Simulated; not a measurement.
# C₃H₄O with the probe Br-: a probe moved round a molecule

Method: RHF/def2-SVPD; program: unnamed code.

## Step 1: The starting structure

8 atoms, charge 0, spin multiplicity 1.

Atoms are counted from 1 here; the program's logs count them from 0.

Bond lengths: O1–C2 1.208 Å, C2–C3 1.475 Å, C2–C4 1.475 Å, C3–C4 1.573 Å, C3–H5 1.102 Å, C3–H6 1.102 Å, C4–H7 1.102 Å, C4–H8 1.101 Å. Angles: O1–C2–C3 147.8°, O1–C2–C4 147.8°, C3–C2–C4 64.4°, C2–C3–C4 57.8°, C2–C3–H5 118.9°, C2–C3–H6 119.0°, C4–C3–H5 117.8°, C4–C3–H6 117.9°, H5–C3–H6 114.1°, C2–C4–C3 57.8°, C2–C4–H7 118.9°, C2–C4–H8 119.0°, C3–C4–H7 117.8°, C3–C4–H8 117.9°, H7–C4–H8 114.1°.

Coordinates:

```xyz
8
charge 0, multiplicity 1
O    -1.8794    0.5083    0.8681
C    -0.8150    0.2182    0.3754
C     0.5469    0.6468    0.0040
C     0.0227   -0.8102   -0.2706
H     0.6772    1.3178   -0.8598
H     1.2985    0.7827    0.7976
H    -0.1897   -1.0924   -1.3139
H     0.4310   -1.6284    0.3434
```

This geometry comes from a loose relaxation at PBE in a small basis, which is not shown.

## Step 4: Setting up the map

The probe is moved over the molecule's main plane (x and y are the axes of that plane, centred on the molecule).

The axes are (1) x of the probe's Br atom: 11 values from −4.90 Å; (2) y of the probe's Br atom: 9 values from −3.92 Å.

Nothing else is relaxed (molecule and probe rigid). Energies count from molecule and probe far apart, each relaxed in its own basis (no counterpoise correction). Points are written as (first, second).

The probe Br- moves over a plane: the molecule's main plane. The molecule is turned into the frame of its main axes, as the inputs below show.

(The set-up runs are not shown.)

## Step 5: The run at (−2.94 Å, 0.00 Å)

The input, input.yaml:

```yaml
crystal:
  periodic: [false, false, false]
  atoms:
    - { symbol: O, position_ang: [1.499675, 0.0, -2.4e-05] }
    - { symbol: C, position_ang: [0.32416, -3.0e-06, 4.6e-05] }
    - { symbol: C, position_ang: [-0.911915, 0.778789, -1.1e-05] }
    - { symbol: C, position_ang: [-0.91192, -0.778786, -1.1e-05] }
    - { symbol: H, position_ang: [-1.207174, 1.282793, 0.912601] }
    - { symbol: H, position_ang: [-1.20712, 1.282983, -0.912533] }
    - { symbol: H, position_ang: [-1.207242, -1.282834, 0.912555] }
    - { symbol: H, position_ang: [-1.207066, -1.282933, -0.912581] }
    - { symbol: Br, position_ang: [-2.94, 0.0, 0.0] }
total_charge: -1
basis:
  gaussian: { orbitals: def2-SVPD }
hamiltonian:
  xc: hf
output:
  forces: true
```

On the command line:

```console
$ dft run input.yaml --threads 1 --pin off --max-ram 2560MiB --backend cpu --events-out ev --progress --plain --runs-dir out
```

What time and memory should one allow on 1 thread of Arm Neoverse V1, shared host?

About 6.8 s, with a peak of 0.38 GiB.
